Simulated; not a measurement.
# ScBe13: the cost of one run

Program: an electronic-structure code. Level of theory: DFT PBE, scalar-relativistic, plane waves, PAW. These are calculated values, not measurements.

## (1) The structure to begin with

Symmetry: Fm-3c, No. 226, cubic system. Conventional cell: a = 10.046 Å, b = 10.046 Å, c = 10.046 Å, α = 90.00°, β = 90.00°, γ = 90.00°. Sc (site symmetry 432) is surrounded by 24 Be at 2.94 Å. Be (site symmetry m) is surrounded by 10 Be at 2.13 to 2.31 Å. Be (site symmetry m-3) has 12 Be at 2.13 Å as nearest neighbours.

Structure file:

```
CELL_PARAMETERS angstrom
0.00000 5.02279 5.02279
5.02279 0.00000 5.02279
5.02279 5.02279 0.00000
ATOMIC_POSITIONS crystal
Sc 0.75000 0.75000 0.75000
Sc 0.25000 0.25000 0.25000
Be 0.79276 0.56247 0.43753
Be 0.56247 0.79276 0.20724
Be 0.20724 0.43753 0.56247
Be 0.43753 0.20724 0.79276
Be 0.43753 0.79276 0.56247
Be 0.56247 0.43753 0.79276
Be 0.79276 0.43753 0.20724
Be 0.79276 0.20724 0.56247
Be 0.20724 0.56247 0.79276
Be 0.43753 0.56247 0.20724
Be 0.56247 0.20724 0.43753
Be 0.20724 0.79276 0.43753
Be 0.93753 0.70724 0.06247
Be 0.70724 0.93753 0.29276
Be 0.06247 0.29276 0.93753
Be 0.29276 0.06247 0.70724
Be 0.70724 0.06247 0.93753
Be 0.06247 0.93753 0.70724
Be 0.06247 0.70724 0.29276
Be 0.29276 0.70724 0.93753
Be 0.93753 0.29276 0.70724
Be 0.93753 0.06247 0.29276
Be 0.29276 0.93753 0.06247
Be 0.70724 0.29276 0.06247
Be 0.50000 0.50000 0.50000
Be 0.00000 0.00000 0.00000
```

(A quick probe on a coarse mesh, which set the mesh and smearing, is not shown.)

## (3) The relaxation

input.yaml

```yaml
crystal:
  lattice:
    - [0.0, 5.0227928842, 5.0227928842]
    - [5.0227928842, 0.0, 5.0227928842]
    - [5.0227928842, 5.0227928842, 0.0]
  atoms:
    - { symbol: Sc, position: [0.75, 0.75, 0.75] }
    - { symbol: Sc, position: [0.25, 0.25, 0.25] }
    - { symbol: Be, position: [0.79275763, 0.56247139, 0.43752861] }
    - { symbol: Be, position: [0.56247139, 0.79275763, 0.20724237] }
    - { symbol: Be, position: [0.20724237, 0.43752861, 0.56247139] }
    - { symbol: Be, position: [0.43752861, 0.20724238, 0.79275762] }
    - { symbol: Be, position: [0.43752861, 0.79275762, 0.56247139] }
    - { symbol: Be, position: [0.56247139, 0.43752861, 0.79275762] }
    - { symbol: Be, position: [0.79275762, 0.43752861, 0.20724238] }
    - { symbol: Be, position: [0.79275763, 0.20724237, 0.56247139] }
    - { symbol: Be, position: [0.20724237, 0.56247139, 0.79275763] }
    - { symbol: Be, position: [0.43752861, 0.56247139, 0.20724237] }
    - { symbol: Be, position: [0.56247139, 0.20724237, 0.43752861] }
    - { symbol: Be, position: [0.20724238, 0.79275762, 0.43752861] }
    - { symbol: Be, position: [0.93752861, 0.70724237, 0.06247139] }
    - { symbol: Be, position: [0.70724237, 0.93752861, 0.29275763] }
    - { symbol: Be, position: [0.06247139, 0.29275763, 0.93752861] }
    - { symbol: Be, position: [0.29275763, 0.06247139, 0.70724237] }
    - { symbol: Be, position: [0.70724237, 0.06247139, 0.93752861] }
    - { symbol: Be, position: [0.06247139, 0.93752861, 0.70724237] }
    - { symbol: Be, position: [0.06247139, 0.70724237, 0.29275763] }
    - { symbol: Be, position: [0.29275763, 0.70724238, 0.93752861] }
    - { symbol: Be, position: [0.93752861, 0.29275763, 0.70724238] }
    - { symbol: Be, position: [0.93752861, 0.06247139, 0.29275763] }
    - { symbol: Be, position: [0.29275763, 0.93752861, 0.06247139] }
    - { symbol: Be, position: [0.70724237, 0.29275763, 0.06247139] }
    - { symbol: Be, position: [0.5, 0.5, 0.5] }
    - { symbol: Be, position: [0.0, 0.0, 0.0] }
basis:
  ecutwfc: 420
kpoints:
  mp_grid: { grid: [8, 8, 8] }
hamiltonian:
  xc: pbe
scf:
  occupations: { method: gaussian, width: 0.1 }
output:
  forces: true
  stress: true
  eigenvalues: true
relax:
  adjacent_minimum: "off"
  f_tol: 0.01
  max_steps: 80
  cell: { stress_tol: 0.05 }
```

On the command line:

```bash
> dft run input.yaml --threads 1 --pin off --max-ram 2560MiB --backend cpu --events-out ev --progress --plain --runs-dir out
```

What time and memory should one allow on 1 thread of Arm Neoverse V2, shared host?

About 2.2 min, with a peak of 0.72 GiB.
